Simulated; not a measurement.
# Sn3Se: the cost of one run

Method: DFT PBE, scalar-relativistic, plane waves, PAW.

1 further run of the same task is left out (it didn't finish).

**1. The structure to begin with**

Symmetry: Fm-3m, No. 225, cubic system. Conventional cell: a = 7.786 Å, b = 7.786 Å, c = 7.786 Å, α = 90.00°, β = 90.00°, γ = 90.00°. Around Sn (site symmetry m-3m) lie 8 Sn at 3.37 Å. Sn (site symmetry -43m) has 4 Sn at 3.37 Å and 4 Se at 3.37 Å as nearest neighbours. Se (site symmetry m-3m) is surrounded by 8 Sn at 3.37 Å.

As a file:

```
CELL_PARAMETERS angstrom
0.00000 3.89294 3.89294
3.89294 0.00000 3.89294
3.89294 3.89294 0.00000
ATOMIC_POSITIONS crystal
Sn 0.50000 0.50000 0.50000
Sn 0.25000 0.25000 0.25000
Sn 0.75000 0.75000 0.75000
Se 0.00000 0.00000 0.00000
```

This is candidate A: anti-BiF3 (D0_3) type (Fm-3m, No. 225).

(A quick probe on a coarse mesh, which set the mesh and smearing, is not shown.)

**3. Rough relaxation on the coarse mesh (candidate A)**

Contents of input.yaml:

```yaml
crystal:
  lattice:
    - [0.0, 3.8929414519, 3.8929414519]
    - [3.8929414519, 0.0, 3.8929414519]
    - [3.8929414519, 3.8929414519, 0.0]
  atoms:
    - { symbol: Sn, position: [0.5, 0.5, 0.5] }
    - { symbol: Sn, position: [0.25, 0.25, 0.25] }
    - { symbol: Sn, position: [0.75, 0.75, 0.75] }
    - { symbol: Se, position: [0.0, 0.0, 0.0] }
basis:
  ecutwfc: 420
kpoints:
  mp_grid: { grid: [4, 4, 4] }
hamiltonian:
  xc: pbe
scf:
  occupations: { method: gaussian, width: 0.1 }
  lower_state_search: "off"
output:
  forces: true
  stress: true
  eigenvalues: true
relax:
  adjacent_minimum: "off"
  f_tol: 0.04
  max_steps: 70
  cell: { stress_tol: 0.4 }
```

Started as:

```console
$ dft run input.yaml --threads 1 --pin off --max-ram 2560MiB --backend cpu --events-out ev --progress --plain --runs-dir out
```

Q: Estimate wall time and peak memory on 1 thread of Arm Neoverse V1, shared host.

About 13 s, with a peak of 0.38 GiB.
